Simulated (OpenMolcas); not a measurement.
**[MnH6O6]3− (SMILES [OH][Mn-3]([OH])([OH])([OH])([OH])[OH]), step by step**

Wanted: a series of 10 runs (ROHF/ANO-RCC-MB, CASSCF(4,5)/ANO-RCC-VDZP, CASPT2(4,5)/ANO-RCC-VDZP, SC-NEVPT2(4,5)/ANO-RCC-VDZP, MC-PDFT[ftLSDA](4,5)/ANO-RCC-VDZP) of H6MnO6. 

Program for the calculation: OpenMolcas 26.06.

1 further run of the same task is left out (it didn't finish).

**1. The system as given**

[MnH6O6]3−: 13 atoms, total charge -3, spin state quintet. SMILES: `[OH][Mn-3]([OH])([OH])([OH])([OH])[OH]`. Geometry: a GFN2-xTB relaxation, a rough one for these elements and not checked as a minimum. This is one conformer, not always the lowest.

Bond lengths: Mn1–O2 1.944 Å, Mn1–O4 1.959 Å, Mn1–O6 2.323 Å, Mn1–O8 2.264 Å, Mn1–O10 2.295 Å, Mn1–O12 2.300 Å, O2–H3 0.969 Å, O4–H5 0.969 Å, O6–H7 0.966 Å, O8–H9 0.966 Å, O10–H11 0.966 Å, O12–H13 0.967 Å. Some angles: O2–Mn1–O4 178.8°, O2–Mn1–O6 94.3°, O2–Mn1–O8 92.1°, O2–Mn1–O10 88.6°, O2–Mn1–O12 86.5°, O4–Mn1–O6 86.4°, O4–Mn1–O8 87.2°, O4–Mn1–O10 92.3°, O4–Mn1–O12 92.7°, O6–Mn1–O8 173.5°.

**2. A single-point energy at ROHF/ANO-RCC-MB (DKH2) (run 1)**

File step1.inp:

```
>>> EXPORT MOLCAS_PRINT=2
&GATEWAY
Coord
13
angstrom
Mn      -0.120990      -0.000260       0.048460
O       -0.197560      -0.178140       1.982720
H       -0.309030      -1.098800       2.264080
O       -0.069970       0.148730      -1.904270
H        0.836560       0.220970      -2.238040
O        2.200430      -0.008650      -0.036840
H        2.361490       0.865610       0.341850
O       -2.377130       0.083330      -0.115550
H       -2.519490      -0.120560      -1.049510
O        0.026190       2.274110       0.317890
H       -0.888310       2.473270       0.557610
O        0.052230      -2.292520      -0.012730
H        1.005550      -2.367090      -0.155670
Basis = ANO-RCC-MB
Group = NoSym
&SEWARD
&SCF
UHF
Charge = -3
Spin = 5
PrOrbitals = 1
&RASSCF
FileOrb = $Project.UnaOrb
Spin = 5
Nactel = 4 0 0
Inactive = 39
Ras2 = 4
OutOrbitals = Canonical
OrbListing = Few
```

Launch:

```sh
$ export MOLCAS_MEM=1860
$ pymolcas step1.inp > step1.log
```

What it wrote:

```text
--- Start Module: gateway ---
[...]
--- Stop Module: gateway /rc=_RC_ALL_IS_WELL_ ---
[...]
      Basis functions           54
[...]
--- Start Module: scf ---
[...]
       Convergence after  24 Iterations
[...]
::    Total SCF energy                              -1609.5046922567
[...]
      Total spin, S                                     2.0537179273
[...]
--- Stop Module: scf /rc=_RC_ALL_IS_WELL_ ---
[...]
--- Start Module: rasscf ---
[...]
      Number of active orbitals                  4
[...]
      Spin quantum number                      2.0
[...]
      Active orbitals                            4
[...]
      Number of CSFs                             1
[...]
      Number of root(s) required                 1
[...]
      Convergence after 21 iterations
[...]
      printout of CI-coefficients larger than  0.05 for root  1
      energy=   -1609.489913
      conf/sym  1111     Coeff  Weight
             1  uuuu   1.00000 1.00000
      Natural orbitals and occupation numbers for root  1
      sym 1:   1.000000   1.000000   1.000000   1.000000
      ************************************************************************************************************************
      *                                                    Final results                                                     *
[...]
::    RASSCF root number  1 Total energy:  -1609.48991291
[...]
      Total electronic charge=   82.000000
      Total            charge=   -3.000000
[...]
      Dipole Moment (debye):
      Origin of the operator (angstrom)=   -0.0765    0.0025    0.0387
                   X=  1.7541E-01               Y= -3.9998E-01               Z= -3.7115E-01           Total=  5.7315E-01
      Center of Charge (angstrom)
[...]
--- Stop Module: rasscf /rc=_RC_ALL_IS_WELL_ ---
[...]
```

It took 19 s on 1 thread of Arm Neoverse V1, shared host; peak memory 0.41 GiB.

**3. The excited states at CASSCF(4,5)/ANO-RCC-VDZP (DKH2, RICD fitting, 5 states averaged) (run 2)**

File step2.input:

```
&gateway
 coord
 13
 angstrom
 Mn      -0.120990      -0.000260       0.048460
 O       -0.197560      -0.178140       1.982720
 H       -0.309030      -1.098800       2.264080
 O       -0.069970       0.148730      -1.904270
 H        0.836560       0.220970      -2.238040
 O        2.200430      -0.008650      -0.036840
 H        2.361490       0.865610       0.341850
 O       -2.377130       0.083330      -0.115550
 H       -2.519490      -0.120560      -1.049510
 O        0.026190       2.274110       0.317890
 H       -0.888310       2.473270       0.557610
 O        0.052230      -2.292520      -0.012730
 H        1.005550      -2.367090      -0.155670
 basis
 ANO-RCC-MB
 group
 NoSym

&seward

&rasscf
 fileorb
 $CurrDir/step1.RasOrb
 spin
 5
 nactel
 4 0 0
 inactive
 39
 ras2
 5
 ciroot
 5 5 1
 orblisting
 Nothing
>>> COPY $Project.RunFile RUNFIL1
>>> COPY $Project.RasOrb INPORB

&gateway
 coord
 13
 angstrom
 Mn      -0.120990      -0.000260       0.048460
 O       -0.197560      -0.178140       1.982720
 H       -0.309030      -1.098800       2.264080
 O       -0.069970       0.148730      -1.904270
 H        0.836560       0.220970      -2.238040
 O        2.200430      -0.008650      -0.036840
 H        2.361490       0.865610       0.341850
 O       -2.377130       0.083330      -0.115550
 H       -2.519490      -0.120560      -1.049510
 O        0.026190       2.274110       0.317890
 H       -0.888310       2.473270       0.557610
 O        0.052230      -2.292520      -0.012730
 H        1.005550      -2.367090      -0.155670
 basis
 ANO-RCC-VDZP
 group
 NoSym
 ricd

&seward
>>> COPY $Project.RunFile RUNFIL2

&expbas

&rasscf
 fileorb
 $Project.ExpOrb
 spin
 5
 nactel
 4 0 0
 inactive
 39
 ras2
 5
 ciroot
 5 5 1
 orblisting
 Few
```

Launch:

```sh
$ export MOLCAS_MEM=1860
$ pymolcas step2.input > step2.log
```

What it wrote:

```text
--- Start Module: gateway ---
[...]
--- Stop Module: gateway /rc=_RC_ALL_IS_WELL_ ---
[...]
      Basis functions           54
[...]
      Number of active orbitals                  5
[...]
      Spin quantum number                      2.0
[...]
      Active orbitals                            5
[...]
      Number of CSFs                             5
[...]
      Number of root(s) required                 5
[...]
      Convergence after 12 iterations
[...]
      printout of CI-coefficients larger than  0.05 for root  1
      energy=   -1609.484382
      conf/sym  11111     Coeff  Weight
             1  uuuu0   0.99928 0.99857
[...]
      Natural orbitals and occupation numbers for root  1
      sym 1:   1.000000   1.000000   1.000000   1.000000  -0.000000
      Natural orbitals and occupation numbers for root  2
      sym 1:   0.000000   1.000000   1.000000   1.000000   1.000000
      Natural orbitals and occupation numbers for root  3
      sym 1:   1.000000   0.000000   1.000000   1.000000   1.000000
[...]
::    RASSCF root number  1 Total energy:  -1609.48438151
::    RASSCF root number  2 Total energy:  -1609.43494800
[...]
      Basis functions          148
[...]
--- Start Module: expbas ---
[...]
--- Stop Module: expbas /rc=_RC_ALL_IS_WELL_ ---
--- Start Module: rasscf ---
[...]
      Convergence after 15 iterations
[...]
      Natural orbitals and occupation numbers for root  2
      sym 1:   1.000000   1.000000   0.000000   1.000000   1.000000
      Natural orbitals and occupation numbers for root  3
      sym 1:   1.000000  -0.000000   1.000000   1.000000   1.000000
      Natural orbitals and occupation numbers for root  4
      sym 1:   0.000000   1.000000   1.000000   1.000000   1.000000
      Natural orbitals and occupation numbers for root  5
      sym 1:   1.000000   1.000000  -0.000000   1.000000   1.000000
      ************************************************************************************************************************
      *                                                    Final results                                                     *
[...]
::    RASSCF root number  2 Total energy:  -1610.10694144
::    RASSCF root number  3 Total energy:  -1610.08878304
::    RASSCF root number  4 Total energy:  -1610.08687216
::    RASSCF root number  5 Total energy:  -1610.07498839
[...]
      Total electronic charge=   82.000000
      Total            charge=   -3.000000
[...]
      Dipole Moment (debye):
      Origin of the operator (angstrom)=   -0.0765    0.0025    0.0387
                   X=  2.8544E-01               Y= -1.9548E-01               Z= -5.3892E-01           Total=  6.4041E-01
      Center of Charge (angstrom)
[...]
--- Stop Module: rasscf /rc=_RC_ALL_IS_WELL_ ---
[...]
```

It took 78 s on 1 thread of Arm Neoverse V1, shared host; peak memory 0.41 GiB.

The roots found:

```
excited state  energy (eV)
            1        1.135
            2        1.629
            3        1.681
            4        2.004
```

Runs 3 to 4 aren't shown in full; the table further down has their settings and results.

**4. The vertical excitations at SC-NEVPT2(4,5)/ANO-RCC-VDZP (DKH2, RICD fitting, pt2 variant QD-SC-NEVPT2, 5 states averaged) (run 5)**

File step5.inp:

```
&GATEWAY
  Coord
  13
  angstrom
  Mn      -0.120990      -0.000260       0.048460
  O       -0.197560      -0.178140       1.982720
  H       -0.309030      -1.098800       2.264080
  O       -0.069970       0.148730      -1.904270
  H        0.836560       0.220970      -2.238040
  O        2.200430      -0.008650      -0.036840
  H        2.361490       0.865610       0.341850
  O       -2.377130       0.083330      -0.115550
  H       -2.519490      -0.120560      -1.049510
  O        0.026190       2.274110       0.317890
  H       -0.888310       2.473270       0.557610
  O        0.052230      -2.292520      -0.012730
  H        1.005550      -2.367090      -0.155670
  Basis=ANO-RCC-VDZP
  Group=NoSym
  RICD

&SEWARD

&RASSCF
  FileOrb=$CurrDir/step2.RasOrb
  Spin=5
  Nactel=4 0 0
  Inactive=39
  Ras2=5
  CIRoot=5 5 1
  OrbListing=Few

&CASPT2
  SC-NEVPT2
  Multistate=all

&RASSI
  NrOfJobIphs=1 all
  IphNames
  JOBMIX
  EJob
```

Launch:

```sh
$ export MOLCAS_MEM=1860
$ pymolcas step5.inp > step5.log
```

What it wrote:

```text
--- Start Module: gateway ---
[...]
--- Stop Module: gateway /rc=_RC_ALL_IS_WELL_ ---
[...]
      Basis functions          148
[...]
      Number of active orbitals                  5
[...]
      Spin quantum number                      2.0
[...]
      Active orbitals                            5
[...]
      Number of CSFs                             5
[...]
      Number of root(s) required                 5
[...]
      Convergence after  4 iterations
[...]
      printout of CI-coefficients larger than  0.05 for root  1
      energy=   -1610.148646
      conf/sym  11111     Coeff  Weight
             1  uuuu0   0.64153 0.41156
             3  uu0uu   0.14019 0.01965
             4  u0uuu   0.17672 0.03123
             5  0uuuu   0.73227 0.53621
[...]
      Natural orbitals and occupation numbers for root  1
      sym 1:  -0.000000   1.000000   1.000000   1.000000   1.000000
      Natural orbitals and occupation numbers for root  2
      sym 1:  -0.000000   1.000000   1.000000   1.000000   1.000000
      Natural orbitals and occupation numbers for root  3
      sym 1:   1.000000   0.000000   1.000000   1.000000   1.000000
      Natural orbitals and occupation numbers for root  4
      sym 1:   1.000000   0.000000   1.000000   1.000000   1.000000
      Natural orbitals and occupation numbers for root  5
      sym 1:   1.000000   1.000000   0.000000   1.000000   1.000000
      ************************************************************************************************************************
      *                                                    Final results                                                     *
[...]
::    RASSCF root number  1 Total energy:  -1610.14864560
::    RASSCF root number  2 Total energy:  -1610.10694140
[...]
      Total electronic charge=   82.000000
      Total            charge=   -3.000000
[...]
      Dipole Moment (debye):
      Origin of the operator (angstrom)=   -0.0765    0.0025    0.0387
                   X=  2.8545E-01               Y= -1.9551E-01               Z= -5.3893E-01           Total=  6.4043E-01
      Center of Charge (angstrom)
[...]
--- Start Module: caspt2 ---
[...]
--- Stop Module: caspt2 /rc=_RC_ALL_IS_WELL_ ---
[...]
--- Start Module: rassi ---
[...]
 ###    WARNING: EJOB used when HEFF is available, possible                  ###
 ###    extra interaction between states is ignored!                         ###
 ###############################################################################
[...]
::    RASSI State    2     Total energy:   -1611.74151943394281
::    RASSI State    3     Total energy:   -1611.71576944994194
::    RASSI State    4     Total energy:   -1611.71316651706502
::    RASSI State    5     Total energy:   -1611.69975375786134
[...]
  SPIN-FREE ENERGIES:
  (Shifted by EMIN (a.u.) =      -1611.7880748325)
 SF State       Relative EMIN(au)   Rel lowest level(eV)    D:o, cm**(-1)
     1             0.0000000000        0.0000000000              0.0000
     2             0.0465553986        1.2668369324          10217.7289
     3             0.0723053826        1.9675296928          15869.1972
     4             0.0749083154        2.0383591047          16440.4749
     5             0.0883210747        2.4033388761          19384.2353
[...]
--- Stop Module: rassi /rc=_RC_ALL_IS_WELL_ ---
[...]
```

Run time: 65 s. Hardware: 1 thread of Arm Neoverse V1, shared host; peak memory 0.26 GiB.

The roots found:

| excited state | energy (eV) | strength |
| --- | --- | --- |
| 1 | 1.267 | 0.0000 |
| 2 | 1.968 | 0.0000 |
| 3 | 2.038 | 0.0000 |
| 4 | 2.403 | 0.0000 |

Runs 6 to 9 aren't shown in full; the table further down has their settings and results.

**5. The energy at SC-NEVPT2(4,5)/ANO-RCC-VDZP (DKH2, RICD fitting, pt2 variant SC-NEVPT2) (run 10)**

File step10.inp:

```
&GATEWAY
Coord
13
angstrom
Mn      -0.120990      -0.000260       0.048460
O       -0.197560      -0.178140       1.982720
H       -0.309030      -1.098800       2.264080
O       -0.069970       0.148730      -1.904270
H        0.836560       0.220970      -2.238040
O        2.200430      -0.008650      -0.036840
H        2.361490       0.865610       0.341850
O       -2.377130       0.083330      -0.115550
H       -2.519490      -0.120560      -1.049510
O        0.026190       2.274110       0.317890
H       -0.888310       2.473270       0.557610
O        0.052230      -2.292520      -0.012730
H        1.005550      -2.367090      -0.155670
Basis=ANO-RCC-VDZP
Group=NoSym
RICD
&SEWARD
&RASSCF
FileOrb=$CurrDir/step2.RasOrb
Spin=5
Nactel=4 0 0
Inactive=39
Ras2=5
OrbListing=Few
&CASPT2
SC-NEVPT2
```

Launch:

```sh
$ export MOLCAS_MEM=1860
$ pymolcas step10.inp > step10.log
```

What it wrote:

```text
--- Start Module: gateway ---
[...]
--- Stop Module: gateway /rc=_RC_ALL_IS_WELL_ ---
[...]
      Basis functions          148
[...]
--- Start Module: rasscf ---
[...]
      Number of active orbitals                  5
[...]
      Spin quantum number                      2.0
[...]
      Active orbitals                            5
[...]
      Number of CSFs                             5
[...]
      Number of root(s) required                 1
[...]
      Convergence after 12 iterations
[...]
      printout of CI-coefficients larger than  0.05 for root  1
      energy=   -1610.153850
      conf/sym  11111     Coeff  Weight
             2  uuu0u   1.00000 1.00000
      Natural orbitals and occupation numbers for root  1
      sym 1:   1.000000   1.000000   1.000000   0.000000   1.000000
      ************************************************************************************************************************
      *                                                    Final results                                                     *
[...]
::    RASSCF root number  1 Total energy:  -1610.15385003
[...]
      Total electronic charge=   82.000000
      Total            charge=   -3.000000
[...]
      Dipole Moment (debye):
      Origin of the operator (angstrom)=   -0.0765    0.0025    0.0387
                   X=  3.4012E-01               Y= -2.4825E-01               Z= -5.3290E-01           Total=  6.7919E-01
      Center of Charge (angstrom)
[...]
--- Stop Module: rasscf /rc=_RC_ALL_IS_WELL_ ---
[...]
--- Start Module: caspt2 ---
[...]
      E2 (Variational):          -1.6391041585
[...]
      E2 (Variational):          -1.6390484069
      Total energy:           -1611.7928984390
[...]
      Reference weight:           0.67955
[...]
::    SC-NEVPT2 Root  1     Total energy:  -1611.79289844
[...]
--- Stop Module: caspt2 /rc=_RC_ALL_IS_WELL_ ---
[...]
```

It took 48 s on 1 thread of Arm Neoverse V1, shared host; peak memory 0.22 GiB.

**6. The series**

```
run                                                                                                                       level  integral approximation       task     partner   energy (Eh)  wall time
  1                                                                                                      ROHF/ANO-RCC-MB (DKH2)                    none     energy        base  -1609.489913       19 s
  2                                                            CASSCF(4,5)/ANO-RCC-VDZP (DKH2, RICD fitting, 5 states averaged)                    RICD    excited        base  -1610.148645       78 s
  3  CASSCF(4,5)/ANO-RCC-VDZP (DKH2, RICD fitting, multiplet size 5, 5 states averaged, second multiplicity 3, second roots 10)                    RICD  magnetism        base  -1610.148646       73 s
  4      CASPT2(4,5)/ANO-RCC-VDZP (DKH2, RICD fitting, ipea shift 0.25 Eh, multiplet size 5, pt2 variant MS, 5 states averaged)                    RICD  magnetism        base  -1611.813920    5.9 min
  5                               SC-NEVPT2(4,5)/ANO-RCC-VDZP (DKH2, RICD fitting, pt2 variant QD-SC-NEVPT2, 5 states averaged)                    RICD    excited        base  -1611.788075       65 s
  6                                                   MC-PDFT[ftLSDA](4,5)/ANO-RCC-VDZP (DKH2, RICD fitting, 5 states averaged)                    RICD    excited        base  -1609.882455       48 s
  7                                           CASPT2(4,5)/ANO-RCC-VDZP (DKH2, RICD fitting, ipea shift 0.25 Eh, pt2 variant SS)                    RICD     energy  other spin  -1611.738781       71 s
  8                                                     SC-NEVPT2(4,5)/ANO-RCC-VDZP (DKH2, RICD fitting, pt2 variant SC-NEVPT2)                    RICD     energy  other spin  -1611.724733       76 s
  9                                           CASPT2(4,5)/ANO-RCC-VDZP (DKH2, RICD fitting, ipea shift 0.25 Eh, pt2 variant SS)                    RICD     energy        base  -1611.817941       61 s
 10                                                     SC-NEVPT2(4,5)/ANO-RCC-VDZP (DKH2, RICD fitting, pt2 variant SC-NEVPT2)                    RICD     energy        base  -1611.792898       48 s
```

**7. Results**

| quantity | value |
| --- | --- |
| run 10, SC-NEVPT2(4,5)/ANO-RCC-VDZP: total energy | -1611.79290 Eh |
| vertical energy of the triplet above the quintet, CASPT2(4,5)/ANO-RCC-VDZP | 2.154 eV |
| vertical energy of the triplet above the quintet, SC-NEVPT2(4,5)/ANO-RCC-VDZP | 1.855 eV |

At CASPT2(4,5)/ANO-RCC-VDZP: at this shape the triplet lies 2.15 eV (50 kcal/mol) above the quintet. At SC-NEVPT2(4,5)/ANO-RCC-VDZP: at this shape the triplet lies 1.85 eV (43 kcal/mol) above the quintet. In run 1 the basis is minimal, so the values are rough. All runs together took 15 min, the longest 5.9 min.
